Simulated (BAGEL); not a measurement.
# PBE0/def2-SVP (density fitting with qzvpp-jkfit) run of GeH3O2F (SMILES [OH][GeH]([OH])[F])

Aim: the energy change on altering one bond length of GeH3O2F at PBE0/def2-SVP (density fitting with qzvpp-jkfit), from 2 runs. 

Program for the calculation: BAGEL 1.2.2.

6 further runs of the same task are left out: 3 that didn't finish, 3 set aside as unsound or not needed.

**1. The molecule**

GeH3O2F: 7 atoms, total charge 0, spin state singlet. SMILES: `[OH][GeH]([OH])[F]`. The coordinates come from a PBE0-D4/def2-TZVP relaxation. This is one conformer, not always the lowest.

Bond lengths: O1–Ge2 1.758 Å, Ge2–O3 1.748 Å, Ge2–F4 1.736 Å, O1–H5 0.961 Å, Ge2–H6 1.522 Å, O3–H7 0.961 Å. Angles: O1–Ge2–O3 108.4°, O1–Ge2–F4 104.7°, O3–Ge2–F4 110.1°, O1–Ge2–H6 116.0°, O3–Ge2–H6 108.9°, F4–Ge2–H6 108.5°, Ge2–O1–H5 112.4°, Ge2–O3–H7 112.8°.

**2. A single-point energy at PBE0/def2-SVP (density fitting with qzvpp-jkfit)**

job.json

```json
{ "bagel": [

{
  "title": "molecule",
  "basis": "svp",
  "df_basis": "qzvpp-jkfit",
  "angstrom": true,
  "geometry": [
    { "atom": "O", "xyz": [      -0.352900,       1.140300,      -0.859300 ] },
    { "atom": "Ge", "xyz": [      -0.107500,      -0.026800,       0.432400 ] },
    { "atom": "O", "xyz": [       1.518200,      -0.656000,       0.307600 ] },
    { "atom": "F", "xyz": [      -1.260300,      -1.284500,       0.113200 ] },
    { "atom": "H", "xyz": [      -1.209200,       1.041800,      -1.283900 ] },
    { "atom": "H", "xyz": [      -0.331400,       0.485800,       1.847500 ] },
    { "atom": "H", "xyz": [       1.804400,      -0.768700,      -0.603100 ] }
  ]
},

{ "title": "ks", "xc_func": "pbe0", "charge": 0 },

{ "title": "print", "file": "orbitals.molden", "orbitals": true }

]}
```

Run with:

```console
$ BAGEL_NUM_THREADS=1 BAGEL job.json > job.out
```

Standard output:

```text
* using 1 threads per process

  ===============================================================
  ===============================================================

  *** Geometry ***

  { "atom" : "O", "xyz" : [     -0.666884,      2.154855,     -1.623842 ] },
  { "atom" : "Ge", "xyz" : [     -0.203146,     -0.050645,      0.817118 ] },
  { "atom" : "O", "xyz" : [      2.868982,     -1.239660,      0.581280 ] },
  { "atom" : "F", "xyz" : [     -2.381622,     -2.427353,      0.213917 ] },
  { "atom" : "H", "xyz" : [     -2.285057,      1.968717,     -2.426219 ] },
  { "atom" : "H", "xyz" : [     -0.626255,      0.918029,      3.491269 ] },
  { "atom" : "H", "xyz" : [      3.409822,     -1.452632,     -1.139694 ] },

  Number of auxiliary basis functions:      551

  Since a DF basis is specified, we compute 2- and 3-index integrals:
    o Being stored without compression. Storage requirement is 0.035 GB

  Number of basis functions:       89
  Number of electrons      :       60

    * METHOD: MOLECULE                             0.26

  *** Kohn-Sham DFT ***

    * Removing 12128 points whose weight is below 1.00e-10
    * Grid points: 92214

  === Nuclear Repulsion ===
   327.3279150658

       - DIIS with orbital gradients will be used.

  === KS iteration (pbe0 / svp) ===
      0      -2246.27278870          0.12424048           0.36
      1      -2048.58950312          0.25826060           0.34
      2      -2221.84066854          0.12652170           0.35
      3      -2235.85929697          0.17520966           0.35
      4      -2308.99834500          0.15323883           0.34
      5      -2247.23408295          0.17907500           0.35
      6      -2247.29167099          0.18069300           0.34
      7      -2275.45260094          0.25730170           0.36
      8      -2246.25602914          0.19623261           0.35
      9      -2325.84643661          0.06310014           0.37
     10      -2327.92693611          0.02270280           0.37
     11      -2328.05989729          0.01588871           0.36
     12      -2328.19890975          0.00408073           0.35
     13      -2328.20667711          0.00076445           0.36
     14      -2328.20696999          0.00025652           0.35
     15      -2328.20697473          0.00024085           0.35
     16      -2328.20700084          0.00003796           0.37
     17      -2328.20700147          0.00001684           0.38
     18      -2328.20700161          0.00000438           0.37
     19      -2328.20700162          0.00000182           0.36
     20      -2328.20700162          0.00000045           0.37
     21      -2328.20700162          0.00000005           0.36
     22      -2328.20700162          0.00000003           0.36
     23      -2328.20700162          0.00000002           0.35
     24      -2328.20700162          0.00000001           0.34
    * SCF iteration converged.

    * Permanent dipole moment:
           (    0.178507,    -0.332097,     0.291899) a.u.

    * METHOD: KS                                   9.30

    * METHOD: PRINT                                0.01

  ===============================================================
```

It took 9.9 s on 1 thread of Arm Neoverse V2, shared host; peak memory 0.43 GiB.

**3. The distorted shape**

input.json

```json
{ "bagel": [

{
  "title": "molecule",
  "basis": "svp",
  "df_basis": "qzvpp-jkfit",
  "angstrom": "true",
  "geometry": [
    { "atom": "O", "xyz": [    0.569370,    2.146492,   -0.603932 ] },
    { "atom": "Ge", "xyz": [    0.814770,    0.979392,    0.687768 ] },
    { "atom": "O", "xyz": [    2.440470,    0.350192,    0.562968 ] },
    { "atom": "F", "xyz": [   -1.260300,   -1.284500,    0.113200 ] },
    { "atom": "H", "xyz": [   -0.286930,    2.047992,   -1.028532 ] },
    { "atom": "H", "xyz": [    0.590870,    1.491992,    2.102868 ] },
    { "atom": "H", "xyz": [    2.726670,    0.237492,   -0.347732 ] }
  ]
},
{ "title": "ks", "xc_func": "pbe0" },
{ "title": "print", "file": "orbitals.molden", "orbitals": "true" }

]}
```

Run with:

```console
$ BAGEL_NUM_THREADS=1 BAGEL input.json > input.out
```

Standard output:

```text
* using 1 threads per process

  ===============================================================
  ===============================================================

  *** Geometry ***

  { "atom" : "O", "xyz" : [      1.075953,      4.056282,     -1.141266 ] },
  { "atom" : "Ge", "xyz" : [      1.539692,      1.850783,      1.299693 ] },
  { "atom" : "O", "xyz" : [      4.611820,      0.661767,      1.063855 ] },
  { "atom" : "F", "xyz" : [     -2.381622,     -2.427353,      0.213917 ] },
  { "atom" : "H", "xyz" : [     -0.542219,      3.870144,     -1.943644 ] },
  { "atom" : "H", "xyz" : [      1.116582,      2.819456,      3.973845 ] },
  { "atom" : "H", "xyz" : [      5.152660,      0.448795,     -0.657118 ] },

  Number of auxiliary basis functions:      551

  Since a DF basis is specified, we compute 2- and 3-index integrals:
    o Being stored without compression. Storage requirement is 0.035 GB

  Number of basis functions:       89
  Number of electrons      :       60

    * METHOD: MOLECULE                             0.26

  *** Kohn-Sham DFT ***

    * Removing 10900 points whose weight is below 1.00e-10
    * Grid points: 93442

  === Nuclear Repulsion ===
   278.7694746998

       - DIIS with orbital gradients will be used.

  === KS iteration (pbe0 / svp) ===
      0      -2231.05923118          0.12799983           0.36
      1      -1921.99233766          0.19582866           0.34
      2      -2224.64063850          0.13417667           0.36
      3      -2288.98626256          0.11946629           0.36
      4      -2302.74713851          0.10709604           0.36
      5      -2325.90007520          0.05483106           0.36
      6      -2327.09048781          0.03496153           0.37
      7      -2327.21620235          0.03297682           0.38
      8      -2327.38552661          0.03198784           0.37
      9      -2327.96727658          0.01118923           0.38
     10      -2327.93269196          0.01141839           0.37
     11      -2328.02829754          0.00222075           0.37
     12      -2328.03122800          0.00120646           0.37
     13      -2328.03181576          0.00040432           0.37
     14      -2328.03194620          0.00017222           0.37
     15      -2328.03196784          0.00004442           0.36
     16      -2328.03196964          0.00001356           0.35
     17      -2328.03196978          0.00001475           0.38
     18      -2328.03196998          0.00000315           0.38
     19      -2328.03197004          0.00000201           0.36
     20      -2328.03197007          0.00000131           0.35
     21      -2328.03197005          0.00000429           0.35
     22      -2328.03197007          0.00000025           0.34
     23      -2328.03197007          0.00000021           0.34
     24      -2328.03197007          0.00000006           0.35
     25      -2328.03197007          0.00000002           0.34
     26      -2328.03197007          0.00000001           0.35
    * SCF iteration converged.

    * Permanent dipole moment:
           (   -1.199049,    -1.831883,     0.020164) a.u.

    * METHOD: KS                                  10.13

    * METHOD: PRINT                                0.01

  ===============================================================
```

Run time: 11 s. Hardware: 1 thread of Arm Neoverse V2, shared host; peak memory 0.43 GiB.

**4. Summary of results**

Level: PBE0/def2-SVP (density fitting with qzvpp-jkfit).

| quantity | value |
| --- | --- |
| first shape: total energy | -2328.20700 Eh |
| first shape: dipole moment | 1.21 D |
| first shape: HOMO energy | -9.18 eV |
| first shape: LUMO energy | 0.48 eV |
| first shape: HOMO–LUMO gap | 9.66 eV |
| distorted shape: total energy | -2328.03197 Eh |
| distorted shape: dipole moment | 5.57 D |
| distorted shape: HOMO energy | -7.04 eV |
| distorted shape: LUMO energy | -3.98 eV |
| distorted shape: HOMO–LUMO gap | 3.07 eV |
| energy change with the Ge2–F4 bond stretched from 1.736 to 3.124 Å | 4.763 eV |

In words: One bond (distorted shape) is far stretched, which a spin-restricted single reference describes badly; a broken-symmetry solution may lie lower. With the Ge2–F4 bond stretched from 1.736 to 3.124 Å the energy rises by 4.76 eV (460 kJ/mol). The first shape isn't relaxed at this level, so the change isn't measured from a minimum. A restricted reference can't describe the breaking bond well at this length.
